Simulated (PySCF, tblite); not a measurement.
# C₂H₁₀Si₂: bond homolysis

What do calculations give for the bond homolysis of C₂H₁₀Si₂ (`C[SiH2][SiH2]C`)?

Programs: tblite 0.8.0 and PySCF 2.14.0, with routines of our own; each step states its level. All values are computed. Atoms count from 0.

### 1 The starting structure

14 atoms, charge 0, multiplicity 1; geometry from: start built from the parent or by distance geometry.

### 2 Geometry optimisation with GFN2-xTB

What the job is given:

```
{"job": {"kind": "relax", "xc": "GFN2-xTB", "basis": "xTB"}, "charge": 0, "multiplicity": 1}
C     -2.445400     0.163700     0.272600
Si    -0.921000    -0.635400    -0.327200
Si     0.927700     0.636400     0.307400
C      2.459100    -0.155200    -0.298500
H     -2.585800     1.160400    -0.151700
H     -2.481600     0.281900     1.357700
H     -3.339700    -0.415900    -0.009400
H     -0.777400    -1.990600     0.301600
H     -0.932100    -0.809100    -1.784400
H      0.931700     0.799600     1.788500
H      0.781900     1.995700    -0.303400
H      2.574100    -1.171000     0.162900
H      2.459500    -0.281300    -1.349900
H      3.347500     0.419800    -0.010500
```

Started as:

```bash
OMP_NUM_THREADS=1 python redox_run.py task.json out
```

The driver reads the jobs from task.json and runs them one after another.

Log:

```text
step      E/eV     max force
  0    -348.39504    2.264
  1    -348.56863    0.565
  2    -348.58138    0.212
  3    -348.58849    0.173
  4    -348.59241    0.199
  5    -348.60056    0.241
  6    -348.60728    0.264
  7    -348.61268    0.225
  8    -348.61569    0.145
  9    -348.61771    0.105
 10    -348.61886    0.073
 11    -348.61942    0.057
 12    -348.61981    0.047
 13    -348.62027    0.057
 14    -348.62080    0.068
 15    -348.62127    0.066
 16    -348.62163    0.047
 17    -348.62196    0.049
 18    -348.62233    0.061
 19    -348.62269    0.060
 20    -348.62297    0.049
 21    -348.62321    0.046
 22    -348.62347    0.047
 23    -348.62377    0.046
 24    -348.62405    0.045
 25    -348.62427    0.041
 26    -348.62442    0.034
 27    -348.62454    0.027
 28    -348.62463    0.023
 29    -348.62471    0.023
 30    -348.62477    0.021
 31    -348.62481    0.013
 32    -348.62482    0.011
 33    -348.62483    0.008
```

The steps of the relaxation: (not every step is listed)

```
step  energy from step 0 (eV)  largest force (eV/Å)
   0                   0.0000                2.2640
   1                  -0.1736                0.5645
   2                  -0.1863                0.2123
   3                  -0.1934                0.1731
   4                  -0.1974                0.1990
   5                  -0.2055                0.2411
   6                  -0.2122                0.2645
   7                  -0.2176                0.2255
   8                  -0.2206                0.1453
  10                  -0.2238                0.0734
  12                  -0.2248                0.0472
  14                  -0.2258                0.0683
  16                  -0.2266                0.0466
  18                  -0.2273                0.0606
  20                  -0.2279                0.0489
  22                  -0.2284                0.0475
  24                  -0.2290                0.0447
  26                  -0.2294                0.0342
  28                  -0.2296                0.0227
  29                  -0.2297                0.0234
  30                  -0.2297                0.0210
  31                  -0.2298                0.0129
  32                  -0.2298                0.0112
  33                  -0.2298                0.0076
```

Close pairs (by a distance rule), those that changed most:

```
   bond  before (Å)  after (Å)  change (Å)
 C0–Si1       1.823      1.900      +0.077
 Si2–C3       1.827      1.899      +0.072
 C3–H11       1.122      1.086      -0.035
 Si1–H7       1.501      1.473      -0.028
 C3–H12       1.059      1.086      +0.027
Si2–H10       1.497      1.473      -0.025
 Si2–H9       1.490      1.473      -0.017
  C0–H6       1.102      1.086      -0.016
```

The next job starts from the end point, and lists it.

### 3 Vibrational analysis with GFN2-xTB

What the job is given:

```
{"job": {"kind": "ir", "xc": "GFN2-xTB", "basis": "xTB"}, "charge": 0, "multiplicity": 1}
C     -2.527135     0.159856     0.272858
Si    -0.908980    -0.648046    -0.308450
Si     0.909682     0.648685     0.305124
C      2.525578    -0.159983    -0.280401
H     -2.648026     1.149370    -0.158972
H     -2.543814     0.270011     1.353491
H     -3.393649    -0.430297    -0.010542
H     -0.873417    -2.006514     0.259765
H     -1.019778    -0.840529    -1.764473
H      1.024177     0.841281     1.760568
H      0.873430     2.006775    -0.263161
H      2.649786    -1.147361     0.154870
H      2.537194    -0.275455    -1.360400
H      3.393597     0.431261    -0.004610
```

Log:

```text
mode    cm-1     km/mol
  1      10.3      0.21
  2     106.1      1.74
  3     123.7      0.54
  4     136.3      0.07
  5     169.3      0.00
  6     349.5     53.72
  7     430.8      0.00
  8     446.9      0.00
  9     555.4      5.73
 10     573.1      0.00
 11     633.5    531.02
 12     677.7      0.04
 13     745.6    103.53
 14     751.9      0.10
 15     809.6    379.81
 16     815.6     18.05
 17     816.7    412.48
 18     822.5      0.35
 19     831.0    116.13
 20     849.6      0.05
 21    1373.5      0.33
 22    1374.7      9.89
 23    1494.5      0.19
 24    1495.2      0.00
 25    1495.6      0.00
 26    1496.4      1.34
 27    2154.7      3.40
 28    2169.8      2.27
 29    2174.7    921.36
 30    2186.4    378.40
 31    3033.4     38.82
 32    3035.1     38.83
 33    3035.1     34.76
 34    3036.8     44.28
 35    3039.0      2.30
 36    3041.3      5.97
ZPE 276.882  H(298)-E 302.038  G(298)-E 192.943 kJ/mol  S 365.91 J/(mol K)
```

Which atoms move in the most intense modes:

```
cm⁻¹  km/mol                                 atoms
 350    53.7   H9 23 %, H10 22 %, H8 22 %, H7 22 %
 634   531.0   H10 22 %, H9 22 %, H8 21 %, H7 21 %
 746   103.5  C0 26 %, C3 23 %, Si1 16 %, Si2 13 %
 810   379.8   H10 22 %, H9 22 %, H7 20 %, H8 20 %
 817   412.5                     H6 24 %, H13 17 %
 831   116.1  H5 18 %, H4 18 %, H11 15 %, H12 15 %
2175   921.4   H10 29 %, H9 25 %, H7 22 %, H8 21 %
2186   378.4   H9 29 %, H10 26 %, H8 22 %, H7 19 %
```

### 4 Geometry optimisation at PBE0-D3(BJ)/def2-SVP

The job, as its differences from that of step 3:

```diff
@@ -1,2 +1,2 @@
-{"job": {"kind": "ir", "xc": "GFN2-xTB", "basis": "xTB"}, "charge": 0, "multiplicity": 1}
+{"job": {"xc": "PBE0", "basis": "def2-SVP", "d3": "d3bj", "grid": 1, "kind": "geom"}, "charge": 0, "multiplicity": 1}
 C     -2.527135     0.159856     0.272858
```

Log:

```text
step   0  E = -660.63947285  max force = 0.019172
step   1  E = -660.64329862  max force = 0.004138
step   2  E = -660.64367479  max force = 0.001558
step   3  E = -660.64373319  max force = 0.000380
step   4  E = -660.64373586  max force = 0.000101
optimisation converged
```

Wall time 21 s (1 thread of Arm Neoverse V1, shared host).

Relaxation path:

```
step  energy from step 0 (eV)  largest force component (eV/Å)
   0                   0.0000                          0.9859
   1                  -0.1041                          0.2128
   2                  -0.1143                          0.0801
   3                  -0.1159                          0.0195
   4                  -0.1160                          0.0052
```

Close pairs (by a distance rule), those that changed most:

```
   bond  before (Å)  after (Å)  change (Å)
Si1–Si2       2.316      2.347      +0.031
 Si2–H9       1.473      1.500      +0.028
Si2–H10       1.473      1.500      +0.027
 Si1–H8       1.473      1.500      +0.027
 Si1–H7       1.473      1.500      +0.027
 C3–H13       1.086      1.101      +0.015
  C0–H6       1.086      1.101      +0.015
 C3–H11       1.086      1.101      +0.014
```

The next job starts from the end point, and lists it.

```
                         at the end point                value
  point group (found at 0.08 Å tolerance)                  C2h
rotational constants (GHz, main isotopes)  9.935, 1.866, 1.665
                        dipole moment (D)                 0.00
```

### 5 Single point (C₂H₁₀Si₂): M06-2X/def2-TZVP

Geometry: PBE0-D3(BJ)/def2-SVP.

What the job is given:

```
{"job": {"kind": "sp", "xc": "M06-2X", "basis": "def2-TZVP", "grid": 3}, "charge": 0, "multiplicity": 1}
C     -2.536104     0.231945     0.325809
Si    -0.961726    -0.614423    -0.277291
Si     0.961644     0.614443     0.271356
C      2.535827    -0.231927    -0.332258
H     -2.634831     1.233318    -0.120095
H     -2.522431     0.344635     1.420530
H     -3.425480    -0.355674     0.051655
H     -0.851125    -1.984161     0.324288
H     -1.011573    -0.794003    -1.765813
H      1.012143     0.794487     1.759794
H      0.850536     1.983977    -0.330611
H      2.636314    -1.232008     0.116145
H      2.520261    -0.347586    -1.426645
H      3.425140     0.357277    -0.061325
```

Log:

```text
coarse grid: 47904 points
cycle   1  E = -661.1476285872  dE = -1.013e-01  |g| = 3.175e-01  |ddm| = 2.416e+00
cycle   2  E = -661.1583907772  dE = -1.076e-02  |g| = 2.503e-01  |ddm| = 3.778e-01
cycle   3  E = -661.1738712992  dE = -1.548e-02  |g| = 3.392e-02  |ddm| = 1.682e-01
cycle   4  E = -661.1742170185  dE = -3.457e-04  |g| = 5.458e-03  |ddm| = 3.395e-02
cycle   5  E = -661.1742229879  dE = -5.969e-06  |g| = 9.455e-04  |ddm| = 4.042e-03
final grid: 164680 points
cycle   6  E = -661.1741505823  dE = -7.331e-06  |g| = 1.562e-03  |ddm| = 8.664e-03
cycle   7  E = -661.1741508102  dE = -2.279e-07  |g| = 1.059e-03  |ddm| = 1.656e-03
cycle   8  E = -661.1741510515  dE = -2.413e-07  |g| = 2.181e-04  |ddm| = 7.014e-04
cycle   9  E = -661.1741510635  dE = -1.197e-08  |g| = 4.256e-05  |ddm| = 1.613e-04
cycle  10  E = -661.1741510642  dE = -6.980e-10  |g| = 7.455e-06  |ddm| = 6.178e-05
converged SCF energy = -661.1741510642
```

Run time: 21 s. Hardware: 1 thread of Arm Neoverse V1, shared host; peak memory 0.87 GiB.

The fields below are evaluated on a grid from the run's orbitals.

Frontier orbitals at M06-2X/def2-TZVP, with the share of their density that lies nearest to each atom:

```
orbital  energy (eV)                                                                       lies on
   HOMO        -8.69                            Si1, Si2 about 29 % each; 4 H atoms about 6 % each
   LUMO         0.73  Si1, Si2 about 10 % each; 4 H atoms about 9 % each; 6 H atoms about 6 % each
```

ELF in a plane through or near 6 of the atoms.

Values, 10 rows by 14 columns:
```
0.00 0.00 0.00 0.00 0.00 0.00 0.00 0.00 0.00 0.00 0.00 0.00 0.00 0.00
0.00 0.00 0.00 0.00 0.00 0.00 0.00 0.00 0.01 0.00 0.00 0.00 0.00 0.00
0.00 0.00 0.00 0.01 0.01 0.00 0.01 0.09 0.16 0.05 0.00 0.00 0.00 0.00
0.00 0.00 0.01 0.15 0.27 0.03 0.04 0.26 0.31 0.15 0.10 0.70 0.02 0.00
0.00 0.00 0.09 0.46 0.48 0.40 0.59 0.14 0.61 0.81 0.85 1.00 0.54 0.00
0.00 0.02 0.93 1.00 0.64 0.42 0.23 0.97 0.49 0.72 0.17 0.63 0.10 0.00
0.00 0.00 0.90 0.97 0.33 0.06 0.25 0.28 0.05 0.35 0.57 0.12 0.01 0.00
0.00 0.00 0.01 0.04 0.02 0.24 0.35 0.08 0.00 0.03 0.07 0.01 0.00 0.00
0.00 0.00 0.00 0.00 0.00 0.03 0.04 0.01 0.00 0.00 0.00 0.00 0.00 0.00
0.00 0.00 0.00 0.00 0.00 0.00 0.00 0.00 0.00 0.00 0.00 0.00 0.00 0.00
```
The map spans 12.0 Å across and 8.4 Å up, centred on the molecule. Atoms in the plane (x, y in Å): C0 (2.6, -0.2), Si1 (0.9, 0.7), Si2 (-0.9, -0.7), C3 (-2.6, 0.2), H6 (3.4, 0.5), H13 (-3.4, -0.5).

On the surface of density 0.002 e/bohr³ the electrostatic potential runs from -0.18 to 0.78 V.

### 6 Relaxing the molecule with GFN2-xTB

This step treats CH₅Si radical, labelled `C[SiH2]` (the label fixes atoms and charge, not where charge and spin sit).

What the job is given:

```
{"job": {"kind": "relax", "xc": "GFN2-xTB", "basis": "xTB"}, "charge": 0, "multiplicity": 2}
C     -2.519900     0.225800     0.320500
Si    -0.972500    -0.605800    -0.300300
H     -2.617400     1.225700    -0.116900
H     -2.524900     0.359300     1.399900
H     -3.428700    -0.359500     0.063000
H     -0.862100    -1.985900     0.315500
H     -1.011200    -0.788200    -1.776800
```

Log:

```text
step      E/eV     max force
  0    -172.58555    1.449
  1    -172.62872    0.757
  2    -172.64380    0.368
  3    -172.64783    0.274
  4    -172.65180    0.229
  5    -172.65377    0.174
  6    -172.65570    0.161
  7    -172.65691    0.123
  8    -172.65778    0.124
  9    -172.65845    0.097
 10    -172.65905    0.075
 11    -172.65962    0.089
 12    -172.66006    0.072
 13    -172.66032    0.045
 14    -172.66046    0.038
 15    -172.66057    0.036
 16    -172.66066    0.027
 17    -172.66070    0.014
 18    -172.66071    0.010
```

The steps of the relaxation:

```
step  energy from step 0 (eV)  largest force (eV/Å)
   0                   0.0000                1.4487
   1                  -0.0432                0.7569
   2                  -0.0582                0.3678
   3                  -0.0623                0.2745
   4                  -0.0662                0.2294
   5                  -0.0682                0.1736
   6                  -0.0701                0.1615
   7                  -0.0714                0.1230
   8                  -0.0722                0.1238
   9                  -0.0729                0.0966
  10                  -0.0735                0.0750
  11                  -0.0741                0.0891
  12                  -0.0745                0.0718
  13                  -0.0748                0.0448
  14                  -0.0749                0.0378
  15                  -0.0750                0.0357
  16                  -0.0751                0.0266
  17                  -0.0751                0.0141
  18                  -0.0752                0.0102
```

Close pairs (by a distance rule), those that changed most:

```
  bond  before (Å)  after (Å)  change (Å)
Si1–H5       1.515      1.458      -0.058
Si1–H6       1.488      1.458      -0.031
C0–Si1       1.863      1.893      +0.030
 C0–H4       1.111      1.089      -0.022
 C0–H2       1.096      1.087      -0.009
 C0–H3       1.088      1.087      -0.001
```

The next job starts from the end point, and lists it.

### 7 Harmonic vibrations with GFN2-xTB

What the job is given:

```
{"job": {"kind": "ir", "xc": "GFN2-xTB", "basis": "xTB"}, "charge": 0, "multiplicity": 2}
C     -2.543722     0.232376     0.319870
Si    -1.017353    -0.685099    -0.322405
H     -2.627903     1.221686    -0.121426
H     -2.509031     0.351979     1.399223
H     -3.454746    -0.313942     0.078488
H     -0.812668    -1.973301     0.328517
H     -0.971180    -0.762253    -1.777341
```

Log:

```text
mode    cm-1     km/mol
  1     150.1      0.05
  2     487.9     33.67
  3     504.4     37.00
  4     738.9     46.47
  5     772.2    220.77
  6     834.3     56.44
  7     838.8     78.56
  8    1369.7      2.10
  9    1490.3      0.06
 10    1490.5      0.65
 11    2289.6    132.70
 12    2304.9    593.36
 13    2987.7     29.60
 14    3034.7     36.76
 15    3036.6     11.05
ZPE 133.566  H(298)-E 147.258  G(298)-E 66.606 kJ/mol  S 270.51 J/(mol K)
```

Which atoms move in the most intense modes:

```
cm⁻¹  km/mol                                atoms
 504    37.0                     H5 42 %, H6 42 %
 739    46.5            H6 32 %, H5 32 %, C0 24 %
 772   220.8  Si1 30 %, C0 29 %, H6 16 %, H5 16 %
 834    56.4   H4 47 %, H2 16 %, C0 16 %, H3 13 %
 839    78.6            H3 36 %, H2 33 %, C0 17 %
2290   132.7                     H5 51 %, H6 47 %
2305   593.4                     H6 49 %, H5 46 %
3035    36.8                     H2 53 %, H3 39 %
```

### 8 Geometry optimisation at PBE0-D3(BJ)/def2-SVP

This step treats CH5Si radical, labelled `C[SiH2]` (the label fixes atoms and charge, not where charge and spin sit).

The job, as its differences from that of step 7:

```diff
@@ -1,2 +1,2 @@
-{"job": {"kind": "ir", "xc": "GFN2-xTB", "basis": "xTB"}, "charge": 0, "multiplicity": 2}
+{"job": {"xc": "PBE0", "basis": "def2-SVP", "d3": "d3bj", "grid": 1, "kind": "geom"}, "charge": 0, "multiplicity": 2}
 C     -2.543722     0.232376     0.319870
```

Log:

```text
step   0  E = -330.25825016  max force = 0.019678
step   1  E = -330.26000900  max force = 0.003013
step   2  E = -330.26009282  max force = 0.001007
step   3  E = -330.26010323  max force = 0.000126
optimisation converged
```

Wall time 4.2 s (1 thread of Arm Neoverse V1, shared host).

Along the way:

```
step  energy from step 0 (eV)  largest force component (eV/Å)
   0                   0.0000                          1.0119
   1                  -0.0479                          0.1549
   2                  -0.0501                          0.0518
   3                  -0.0504                          0.0065
```

Close pairs (by a distance rule), those that changed most:

```
  bond  before (Å)  after (Å)  change (Å)
Si1–H6       1.458      1.498      +0.040
Si1–H5       1.458      1.498      +0.040
 C0–H3       1.087      1.100      +0.014
 C0–H2       1.087      1.100      +0.014
 C0–H4       1.089      1.103      +0.013
C0–Si1       1.893      1.884      -0.009
```

The final coordinates are the input of the step that follows.

```
                         at the end point                   value
  point group (found at 0.08 Å tolerance)                      Cs
rotational constants (GHz, main isotopes)  72.214, 11.639, 11.065
                        dipole moment (D)                    0.86
                                     ⟨S²⟩                   0.752
```

### 9 Single point (CH5Si radical): M06-2X/def2-TZVP

Geometry: PBE0-D3(BJ)/def2-SVP.

What the job is given:

```
{"job": {"kind": "sp", "xc": "M06-2X", "basis": "def2-TZVP", "grid": 3}, "charge": 0, "multiplicity": 2}
C     -2.553014     0.224543     0.315807
Si    -0.983555    -0.623576    -0.289130
H     -2.656624     1.223039    -0.134531
H     -2.537664     0.341184     1.409734
H     -3.444077    -0.366754     0.046770
H     -0.800145    -1.970699     0.340230
H     -0.960916    -0.756392    -1.781210
```

Log:

```text
coarse grid: 23952 points
cycle   1  E = -330.5100884527  dE = -1.287e-01  |g| = 1.663e-01  |ddm| = 1.249e+00
cycle   2  E = -330.5184372063  dE = -8.349e-03  |g| = 1.277e-01  |ddm| = 2.071e-01
cycle   3  E = -330.5266396594  dE = -8.202e-03  |g| = 2.314e-02  |ddm| = 9.073e-02
cycle   4  E = -330.5270819019  dE = -4.422e-04  |g| = 5.794e-03  |ddm| = 3.468e-02
cycle   5  E = -330.5271141106  dE = -3.221e-05  |g| = 1.802e-03  |ddm| = 9.440e-03
cycle   6  E = -330.5271194089  dE = -5.298e-06  |g| = 4.604e-04  |ddm| = 4.511e-03
final grid: 82344 points
cycle   7  E = -330.5271044419  dE = -3.682e-06  |g| = 1.092e-03  |ddm| = 4.387e-03
cycle   8  E = -330.5271046615  dE = -2.196e-07  |g| = 7.856e-04  |ddm| = 1.225e-03
cycle   9  E = -330.5271049388  dE = -2.773e-07  |g| = 1.508e-04  |ddm| = 5.509e-04
cycle  10  E = -330.5271049536  dE = -1.480e-08  |g| = 4.347e-05  |ddm| = 1.528e-04
cycle  11  E = -330.5271049565  dE = -2.920e-09  |g| = 9.654e-06  |ddm| = 1.197e-04
converged SCF energy = -330.5271049565
```

Run time: 6.3 s. Hardware: 1 thread of Arm Neoverse V1, shared host.

(Part 1 of 3 ends here.)
